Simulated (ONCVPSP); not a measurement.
# An ONCV potential for La, from input to tests

Task: generate the file, and judge it by its errors in other configurations, its logarithmic derivatives, its ghosts and its cutoff.

The numbers are computed with ONCVPSP 4.0.1.1 (patched build) (PBE, scalar-relativistic, spin-unpolarised reference atom).

**1. Starting point**

Typed settings, in words:

* element: lanthanum (La, Z = 57)
* type: optimised norm-conserving Vanderbilt (ONCV)
* frozen core: [Kr] 4d10
* valence charge: 11
* reference configuration: 5s2 5p6 5d1 6s2
* partial waves: 5s+6s: rc 2.70 bohr, ncon 4, nbas 7, qcut 5.4 1/bohr, 2 projectors; 5p: rc 1.75 bohr, ncon 4, nbas 7, qcut 5.5 1/bohr, 2 projectors, debl 1.5 Ha; 5d: rc 3.25 bohr, ncon 3, nbas 7, qcut 4.3 1/bohr, 2 projectors, debl 2.9 Ha; f scattering state at 0.15 Ha: rc 3.50 bohr, ncon 4, nbas 9, qcut 3.4 1/bohr, 3 projectors, debl 0.5 Ha
* local potential: polynomial inside 1.55 bohr (lpopt 5, dvloc0 -1 Ha)
* core correction: polynomial model core, fcfact 0.55

The outer shells as boxes (Hund's rule for the drawing; the calculation is spin-unpolarised):

```
[Kr] core
4d [↑↓][↑↓][↑↓][↑↓][↑↓]
5s [↑↓]
5p [↑↓][↑↓][↑↓]
5d [↑ ][  ][  ][  ][  ]
6s [↑↓]
```

The nodes and maxima of the atom's own shells, from an earlier all-electron run, set the scale for the radii.

All-electron outer shells of the reference configuration (PBE, scalar-relativistic, ld1.x):

| shell | level (eV) | outermost node (bohr) | outermost maximum (bohr) |
| --- | --- | --- | --- |
| 5s | -38.92 | 0.77 | 1.41 |
| 5p | -22.40 | 0.83 | 1.58 |
| 4f | -4.35 | – | 0.75 |
| 6s | -3.68 | 1.86 | 3.84 |
| 5d | -3.09 | 0.95 | 2.21 |
| 6p | -1.35 | 2.21 | 4.93 |

**2. Generation**

File La.dat:

```
# ATOM AND REFERENCE CONFIGURATION
# atsym  z   nc   nv     iexc    psfile
  La 57.00    9    4        4      upf
#
#   n    l    f
    1    0    2.00
    2    0    2.00
    2    1    6.00
    3    0    2.00
    3    1    6.00
    3    2   10.00
    4    0    2.00
    4    1    6.00
    4    2   10.00
    5    0    2.00
    5    1    6.00
    5    2    1.00
    6    0    2.00
#
# PSEUDOPOTENTIAL AND OPTIMIZATION
# lmax
    3
#
#   l,   rc,      ep,       ncon, nbas, qcut
    0    2.70    0.00    4    7    5.40
    1    1.75    0.00    4    7    5.50
    2    3.25    0.00    3    7    4.30
    3    3.50    0.15    4    9    3.40
#
# LOCAL POTENTIAL
# lloc, lpopt,  rc(5),   dvloc0
    4    5    1.55   -1.00
#
# VANDERBILT-KLEINMAN-BYLANDER PROJECTORs
# l, nproj, debl
    0    2    0.80
    1    2    1.50
    2    2    2.90
    3    3    0.50
#
# MODEL CORE CHARGE
# icmod, fcfact, rcfact
    1    0.55    0.00
#
# LOG DERIVATIVE ANALYSIS
# epsh1, epsh2, depsh
   -3.00    5.00    0.02
#
# OUTPUT GRID
# rlmax, drl
    6.00    0.01
#
# TEST CONFIGURATIONS
# ncnf
    4
# nvcnf
#   n    l    f
    4
    5    0    2.00
    5    1    6.00
    5    2    1.00
    6    0    1.00
#
    4
    5    0    2.00
    5    1    6.00
    5    2    1.00
    6    0    0.00
#
    4
    5    0    2.00
    5    1    6.00
    5    2    0.00
    6    0    0.00
#
    4
    5    0    2.00
    5    1    5.00
    5    2    1.00
    6    0    2.00
#
```

Run with:

```console
$ oncvpsp.x < La.dat > La.out
```

What the program wrote to La.out (without the consistency checks and plot data):

```text
ONCVPSP  (Optimized Norm-Conservinng Vanderbilt PSeudopotential)
scalar-relativistic version 4.0.1.1, modified

#   n    l    f        energy (Ha)
    1    0    2.00    -1.4241312E+03
    2    0    2.00    -2.2670674E+02
    2    1    6.00    -2.0317999E+02
    3    0    2.00    -4.8489974E+01
    3    1    6.00    -4.0978394E+01
    3    2   10.00    -3.0189826E+01
    4    0    2.00    -9.7921650E+00
    4    1    6.00    -7.3497849E+00
    4    2   10.00    -3.8163526E+00
    5    0    2.00    -1.4304383E+00
    5    1    6.00    -8.2320022E-01
    5    2    1.00    -1.1356961E-01
    6    0    2.00    -1.3522399E-01

Reference configufation results
  iterations    25
  all-electron total energy (Ha)   -8.49328529D+03

Begin loop to  construct optimized pseudo wave functions
and semi-local pseudopoentials for all angular momenta

Calculating optimized projector #   1

 for l=   0

    Fraction of norm inside rc  0.972993
    Optimizing pswf for qcut=   5.40 a_B^-1,  ecut=  14.57 Ha
    Residual kinetic energy error=  8.06D-08 Ha

    Energy error per electron        Cutoff
         Ha          eV             Ha
         0.01000     0.27211        5.66
         0.00100     0.02721        8.19
         0.00010     0.00272       10.12
         0.00001     0.00027       11.55

Calculating optimized projector #   2

 for l=   0

    Fraction of norm inside rc  0.096460
    Optimizing pswf for qcut=   5.40 a_B^-1,  ecut=  14.57 Ha
    Residual kinetic energy error=  1.08D-07 Ha

    Energy error per electron        Cutoff
         Ha          eV             Ha
         0.01000     0.27211        3.75
         0.00100     0.02721        7.68
         0.00010     0.00272       10.03
         0.00001     0.00027       11.73

   Wellstate for l =  1  n =  6
     eigenvalue =   0.6768
     asymptotic potential =   1.1768
     half-point radius =  3.2591

Calculating optimized projector #   1

 for l=   1

    Fraction of norm inside rc  0.511780
    Optimizing pswf for qcut=   5.50 a_B^-1,  ecut=  15.11 Ha
    Residual kinetic energy error=  4.05D-04 Ha

    Energy error per electron        Cutoff
         Ha          eV             Ha
         0.01000     0.27211       10.04
         0.00100     0.02721       13.74
         0.00010     0.00272       26.70
         0.00001     0.00027       45.47

Calculating optimized projector #   2

 for l=   1

    Fraction of norm inside rc  0.156275
    Optimizing pswf for qcut=   5.50 a_B^-1,  ecut=  15.11 Ha
    Residual kinetic energy error=  4.62D-04 Ha

    Energy error per electron        Cutoff
         Ha          eV             Ha
         0.01000     0.27211        9.84
         0.00100     0.02721       13.84
         0.00010     0.00272       34.89
         0.00001     0.00027       64.53

   Wellstate for l =  2  n =  9
     eigenvalue =   2.7864
     asymptotic potential =   3.2864
     half-point radius =  6.1198

Calculating optimized projector #   1

 for l=   2

    Fraction of norm inside rc  0.654070
    Optimizing pswf for qcut=   4.30 a_B^-1,  ecut=   9.27 Ha
    Residual kinetic energy error=  1.64D-07 Ha

    Energy error per electron        Cutoff
         Ha          eV             Ha
         0.01000     0.27211        4.03
         0.00100     0.02721        5.55
         0.00010     0.00272        6.75
         0.00001     0.00027        7.83

Calculating optimized projector #   2

 for l=   2

    Fraction of norm inside rc  0.156834
    Optimizing pswf for qcut=   4.30 a_B^-1,  ecut=   9.27 Ha
    Residual kinetic energy error=  1.00D-04 Ha

    Energy error per electron        Cutoff
         Ha          eV             Ha
         0.01000     0.27211        6.06
         0.00100     0.02721        7.92
         0.00010     0.00272        9.63
         0.00001     0.00027       21.29

WARNING wellstate: localized bound state found for n= 4 l= 3
WARNING this state with energy -0.15967358
WARNING will be used for the first projector

   Wellstate for l =  3  n =  5
     eigenvalue =   0.3403
     asymptotic potential =   0.8403
     half-point radius =  5.8910

   Wellstate for l =  3  n =  6
     eigenvalue =   0.8403
     asymptotic potential =   1.3403
     half-point radius =  6.2027

Calculating optimized projector #   1

 for l=   3

    Fraction of norm inside rc  0.988119
    Optimizing pswf for qcut=   3.40 a_B^-1,  ecut=   5.77 Ha
    Residual kinetic energy error=  2.60D-02 Ha

    Energy error per electron        Cutoff
         Ha          eV             Ha
         0.01000     0.27211        9.71
         0.00100     0.02721       27.23
         0.00010     0.00272       33.72
         0.00001     0.00027       52.12

Calculating optimized projector #   2

 for l=   3

    Fraction of norm inside rc  0.274043
    Optimizing pswf for qcut=   3.40 a_B^-1,  ecut=   5.77 Ha
    Residual kinetic energy error=  5.66D-02 Ha

    Energy error per electron        Cutoff
         Ha          eV             Ha
         0.01000     0.27211       10.91
         0.00100     0.02721       32.67
         0.00010     0.00272       37.66
         0.00001     0.00027       48.55

Calculating optimized projector #   3

 for l=   3

    Fraction of norm inside rc  0.409825
    Optimizing pswf for qcut=   3.40 a_B^-1,  ecut=   5.77 Ha
    Residual kinetic energy error=  2.55D-01 Ha

    Energy error per electron        Cutoff
         Ha          eV             Ha
         0.01000     0.27211       11.60
         0.00100     0.02721       41.02
         0.00010     0.00272       47.72
         0.00001     0.00027       64.32

Construct Vanderbilt / Kleinmman-Bylander projectors

B matrix Hermiticity error, ll=   0
   1   2    8.4263E-05

  Orthonormal projector coefficients  7.4137E+00  9.5921E-01

B matrix Hermiticity error, ll=   1
   1   2    1.7314E-04

  Orthonormal projector coefficients  6.9130E+00  8.6135E-01

B matrix Hermiticity error, ll=   2
   1   2   -8.2348E-05

  Orthonormal projector coefficients  4.5102E+00  6.4289E-01

B matrix Hermiticity error, ll=   3
   1   2    4.3343E-05
   1   3   -9.9502E-05
   2   3    2.3778E-05

  Orthonormal projector coefficients -2.7572E+01 -2.8464E+00 -2.0409E+00

Model core correction analysis
  based on d2Exc/dn_idn_j

d2excae - all-electron derivatives

   -2.647594D-02   -2.303236D-02   -9.079489D-03   -1.536248D-03
   -2.304743D-02   -2.296049D-02   -1.223589D-02   -1.790814D-03
   -9.276006D-03   -1.269941D-02   -1.266021D-02   -3.130260D-03
   -1.831005D-03   -2.598855D-03   -4.609738D-03   -2.281294D-03

d2excps - pseudofunction derivatives with no core correction

   -3.721031D-02   -2.545783D-02   -9.590022D-03   -2.770024D-03
   -2.547342D-02   -2.538011D-02   -1.278899D-02   -2.084035D-03
   -9.786658D-03   -1.325263D-02   -1.280876D-02   -3.240728D-03
   -3.066051D-03   -2.892357D-03   -4.720854D-03   -2.404595D-03

rms 2nd derivative error    2.928998E-03

Polynomial model core charge

d2excps - pseudofunction derivatives with core correction

   -2.207748D-02   -2.122896D-02   -8.946928D-03   -1.273341D-03
   -2.124378D-02   -2.358677D-02   -1.261714D-02   -1.651390D-03
   -9.143376D-03   -1.308063D-02   -1.283657D-02   -3.152372D-03
   -1.568052D-03   -2.459383D-03   -4.631941D-03   -2.252789D-03

rms 2nd derivative error    1.293735E-03

Pseudoatom total energy  -31.830437

Diagnostic tests using Vanderbilt-Kleinman-Bylander pseudopotentials
  1 or more projectors used as specified by nproj input data

   l    rcore       rmatch      e in        delta e   norm test  slope test

   0   2.7078737   2.7900906  -1.4304383   0.0000004   1.0000931   1.0000850
   0   2.7078737   2.7900906  -0.1352240   0.0000005   1.0000199   1.0000178

   1   1.7602478   1.8136927  -0.8232002  -0.0000056   1.0000760   1.0001001
   1   1.7602478   1.8136927   0.6767998   0.0000007   1.0002779   1.0002779

   2   3.2596113   3.3585801  -0.1135696  -0.0000020   1.0000123   0.9999979
   2   3.2596113   3.3585801   2.7864304   0.0000199   1.0000611   1.0000611

   3   3.5022051   3.6085397  -0.1596736  -0.0000011   1.0000248   1.0000249
   3   3.5022051   3.6085397   0.3403264   0.0000019   1.0000683   1.0000683
   3   3.5022051   3.6085397   0.8403264   0.0000015   1.0000777   1.0000777

 Testing for bound ghosts
   n   l    E NL Schr. Eq   E Basis Diag.   E Cutoff

   1   0       -1.430438       -1.430429     26.07
   2   0       -0.135223       -0.124732     26.07

   2   1       -0.823206       -0.822524     71.49

   3   2       -0.113572       -0.113103     24.29

       3                       -5.563502     49.94  WARNING - GHOST(-)
   4   3       -0.159675       -0.159650     49.94

 Testing for highly-localized positive-energy ghosts
       l    <radius>/rc     E Basis Diag.   E Cutoff

       0        0.202374        0.299766     26.07  WARNING - GHOST(+)

       3        0.397519       15.589553     49.94  WARNING - GHOST(+)

       3        0.552406       23.234233     49.94  WARNING - GHOST(+)

Test configuration 0

   n   l     f        eae           eps        diff
   1   0  2.0000-1424.13117956
   2   0  2.0000 -226.70673945
   2   1  6.0000 -203.17998646
   3   0  2.0000  -48.48997445
   3   1  6.0000  -40.97839441
   3   2 10.0000  -30.18982646
   4   0  2.0000   -9.79216496
   4   1  6.0000   -7.34978495
   4   2 10.0000   -3.81635258
   5   0  2.0000   -1.43043826   -1.43043788    3.87D-07
   5   1  6.0000   -0.82320022   -0.82320579   -5.56D-06
   5   2  1.0000   -0.11356961   -0.11357160   -2.00D-06
   6   0  2.0000   -0.13522399   -0.13522344    5.48D-07

    Total energies and differences
      AE_ref= -8.49328529D+03  AE_tst= -8.49328529D+03  dif=  0.00D+00
      PS_ref= -3.18304369D+01  PS_tst= -3.18304369D+01  dif=  1.42D-14
      PSP excitation error= -1.42D-14

Test configuration 1

   n   l     f        eae           eps        diff
   1   0  2.0000-1424.34753378
   2   0  2.0000 -226.92230502
   2   1  6.0000 -203.39558312
   3   0  2.0000  -48.70554481
   3   1  6.0000  -41.19396476
   3   2 10.0000  -30.40536611
   4   0  2.0000  -10.00745267
   4   1  6.0000   -7.56500342
   4   2 10.0000   -4.03138876
   5   0  2.0000   -1.64426872   -1.64500536   -7.37D-04
   5   1  6.0000   -1.03637706   -1.03647797   -1.01D-04
   5   2  1.0000   -0.31269927   -0.31260723    9.20D-05
   6   0  1.0000   -0.30662357   -0.30670041   -7.68D-05

    Total energies and differences
      AE_ref= -8.49328529D+03  AE_tst= -8.49306604D+03  dif=  2.19D-01
      PS_ref= -3.18304369D+01  PS_tst= -3.16111230D+01  dif=  2.19D-01
      PSP excitation error= -6.50D-05

Test configuration 2

   n   l     f        eae           eps        diff
   1   0  2.0000-1424.60227329
   2   0  2.0000 -227.17598930
   2   1  6.0000 -203.64930187
   3   0  2.0000  -48.95911438
   3   1  6.0000  -41.44753351
   3   2 10.0000  -30.65891751
   4   0  2.0000  -10.26030449
   4   1  6.0000   -7.81771601
   4   2 10.0000   -4.28376684
   5   0  2.0000   -1.89340706   -1.89553203   -2.12D-03
   5   1  6.0000   -1.28320432   -1.28358315   -3.79D-04
   5   2  1.0000   -0.54013122   -0.53993398    1.97D-04

    Total energies and differences
      AE_ref= -8.49328529D+03  AE_tst= -8.49266590D+03  dif=  6.19D-01
      PS_ref= -3.18304369D+01  PS_tst= -3.12107338D+01  dif=  6.20D-01
      PSP excitation error= -3.13D-04

Test configuration 3

   n   l     f        eae           eps        diff
   1   0  2.0000-1424.99408185
   2   0  2.0000 -227.57172634
   2   1  6.0000 -204.04483573
   3   0  2.0000  -49.35267904
   3   1  6.0000  -41.84109470
   3   2 10.0000  -31.05301443
   4   0  2.0000  -10.64986060
   4   1  6.0000   -8.20691037
   4   2 10.0000   -4.67240672
   5   0  2.0000   -2.26616219   -2.26693220   -7.70D-04
   5   1  6.0000   -1.64429282   -1.64388124    4.12D-04

    Total energies and differences
      AE_ref= -8.49328529D+03  AE_tst= -8.49196951D+03  dif=  1.32D+00
      PS_ref= -3.18304369D+01  PS_tst= -3.05147495D+01  dif=  1.32D+00
      PSP excitation error=  8.75D-05

Test configuration 4

   n   l     f        eae           eps        diff
   1   0  2.0000-1424.55188824
   2   0  2.0000 -227.12127604
   2   1  6.0000 -203.59520957
   3   0  2.0000  -48.90146994
   3   1  6.0000  -41.38995627
   3   2 10.0000  -30.60145051
   4   0  2.0000  -10.19785084
   4   1  6.0000   -7.75481186
   4   2 10.0000   -4.21951914
   5   0  2.0000   -1.79391790   -1.79553174   -1.61D-03
   5   1  5.0000   -1.16954389   -1.16905150    4.92D-04
   5   2  1.0000   -0.40090068   -0.40033324    5.67D-04
   6   0  2.0000   -0.35482664   -0.35483973   -1.31D-05

    Total energies and differences
      AE_ref= -8.49328529D+03  AE_tst= -8.49229409D+03  dif=  9.91D-01
      PS_ref= -3.18304369D+01  PS_tst= -3.08389376D+01  dif=  9.91D-01
      PSP excitation error= -3.04D-04
```

Run time: 8 s. Hardware: 1 thread of Neoverse-N1, shared host.

The projector energies used in the f channel were -0.160, 0.340, 0.840 Ha; the program set a typed value aside.

All-electron and pseudo partial waves u(r) = r·R(r), from the program's wave files:

```
r (bohr)    5d AE   5d PS
   0.175   0.1745  0.0017
   0.350  -0.0788  0.0134
   0.525  -0.2669  0.0426
   0.700  -0.2319  0.0928
   0.875  -0.0778  0.1628
   1.050   0.1036  0.2471
   1.225   0.2680  0.3372
   1.400   0.3997  0.4242
   1.575   0.4961  0.4997
   1.750   0.5606  0.5582
   1.925   0.5984  0.5972
   2.100   0.6157  0.6172
   2.275   0.6178  0.6209
   2.450   0.6089  0.6122
   2.625   0.5927  0.5950
   2.800   0.5716  0.5728
   2.975   0.5477  0.5480
   3.150   0.5221  0.5222
   3.325   0.4960  0.4960
   3.500   0.4697  0.4697
   3.675   0.4437  0.4437
   3.850   0.4183  0.4183
   4.025   0.3934  0.3934
   4.200   0.3693  0.3693
   4.375   0.3461  0.3461
   4.550   0.3237  0.3237
```

Densities times 4π (e/bohr³); a dash where the program caps the true core:

```
r (bohr)  pseudo valence  true core  model core
   0.175          0.9686          –       58.32
   0.525           1.424          –       46.56
   0.875           2.462      26.32       19.27
   1.225           3.184      3.026       3.024
   1.575           2.513     0.3181      0.3181
   1.925           1.356    0.03405     0.03405
   2.275          0.6323    0.00376     0.00376
   2.625          0.3009  0.0004268   0.0004268
   2.975          0.1619   4.96e-05    4.96e-05
   3.325          0.1007  5.876e-06   5.876e-06
   3.675         0.06928  6.949e-07   6.949e-07
   4.025         0.04992      1e-07       1e-07
   4.375         0.03637          0           0
```

**3. The configuration tests of the same run**

Energies count from the reference configuration 5s2 5p6 5d1 6s2; the error is all-electron less pseudo.

```tsv
valence configuration	charge	ΔE all-electron (eV)	error AE − PS (meV)
5s2 5p6 5d1 6s1	+1	5.966	-1.8
5s2 5p6 5d1 6s0	+2	16.854	-8.5
5s2 5p6 5d0 6s0	+3	35.804	+2.4
5s2 5p5 5d1 6s2	+1	26.972	-8.3
```

**4. Logarithmic derivatives**

Taken from the files of the generation run. The phase is arctan(r·R′/R) of the radial function R, unwrapped, with energies in Ha. A pole is an energy at which the radial function vanishes at the test radius. The pseudo phase is shifted by a multiple of π to meet the all-electron one at the reference energy. Levels narrower than the energy grid can be missing from the poles. The last column is the largest difference on the grid between −0.5 and +0.5 Ha.

```tsv
channel	radius (bohr)	reference (Ha)	poles AE	poles PS	window around the reference with phases within 0.05 rad (Ha)	largest difference near zero (rad)
s	2.74	-0.14	-1.32, 2.13	-1.32, 0.29, 2.14	below 0.3	3.067
p	1.78	-0.82	1.42	1.42	below 3.6	0.000
d	3.30	-0.11	0.17, 2.41	0.17, 2.41	below 3.8	0.001
f	3.54	-0.16	-0.14, 1.13, 3.14	-0.14, 1.14, 3.69	below 1.6	0.002
```

Phases (rad) along the scan:

```
E (Ha)    s AE     s PS     f AE     f PS
 -2.98   1.359    1.359    1.444    1.449
 -2.54   1.323    1.323    1.433    1.437
 -2.10   1.246    1.246    1.419    1.422
 -1.66   0.750    0.749    1.399    1.402
 -1.22  -1.665   -1.665    1.369    1.371
 -0.78  -1.860   -1.860    1.317    1.319
 -0.34  -2.106   -2.106    1.174    1.176
  0.10  -2.961   -2.963   -2.181   -2.180
  0.54  -4.166   -7.300   -4.139   -4.139
  0.98  -4.486   -7.625   -4.644   -4.643
  1.42  -4.609   -7.748   -4.838   -4.828
  1.86  -4.679   -7.819   -5.738   -5.279
  2.30  -4.732   -7.872   -7.632   -7.409
  2.74  -4.784   -7.925   -7.788   -7.700
  3.18  -4.850   -7.993   -7.860   -7.788
  3.62  -4.973   -8.125   -7.931   -7.846
  4.06  -5.406   -8.685   -8.098   -7.911
  4.50  -7.131  -10.450  -10.286   -8.091
  4.94  -7.585  -10.780  -10.847  -10.507
```

**5. Convergence and ghost test**

Read off the output, the cutoffs (Ha) at which the residual kinetic energy of the hardest occupied pseudo-wave falls to 1 and 0.1 mHa per electron: 14 Ha and 27 Ha.

The program's own ghost test: GHOST(-) flagged for f at -151.4 eV; GHOST(+) flagged for s at 8.2 eV, f at 424.2 eV, f at 632.2 eV.

Cutoff (Ha) at which the first wave of each channel reaches a given error (Ha per electron):

```
  error     s     p    d     f
1.0e-02   5.7  10.0  4.0   9.7
3.2e-03   7.0  12.0  4.8  23.5
1.0e-03   8.2  13.7  5.5  27.2
3.2e-04   9.1  16.2  6.2  30.0
1.0e-04  10.1  26.7  6.7  33.7
3.2e-05  10.8  41.0  7.3  41.2
1.0e-05  11.5  45.5  7.8  52.1
```

**6. Summary of results**

```
                                                quantity                                value
  cutoffs for 1 and 0.1 mHa per electron, occupied waves                      14 Ha and 27 Ha
                                            bound ghosts                      f at -151.39 eV
                                          GHOST(+) flags  s at 8 eV, f at 424 eV, f at 632 eV
                            largest test error (AE − PS)        -8.5 meV, for 5s2 5p6 5d1 6s0
largest phase difference near zero energy, channels read                            3.067 rad
 rms error of d²Exc/dn², without and with the model core                    2.93 and 1.29 mHa
                 projector energies reset by the program           f: -0.160, 0.340, 0.840 Ha
```

It has a bound ghost (f), a state that the atom doesn't have, and that rules the file out. The worst unpolarised test, 5s2 5p6 5d1 6s0, is off by 8.5 meV on 16.9 eV; by total energies transferability rates as good. Atomic tests can pass in spite of a ghost, since they solve only for the levels asked. The potential is soft on the atom at that tolerance: the looser tolerance needs 14 Ha. At the looser tolerance the 5p wave is the slowest; 5s needs 8 Ha. That counts occupied waves only; other projectors can need more. Of the channels read, s scatters worst near zero energy, by up to 3.07 rad. A step near π is an extra or missing state, not a misfit of shape. The pseudo curves have a pole with no partner nearby in the atom's: s at 0.29 Ha. At positive energy that is a spurious or a displaced resonance. The program also flags highly localised states, GHOST(+) (s, f).
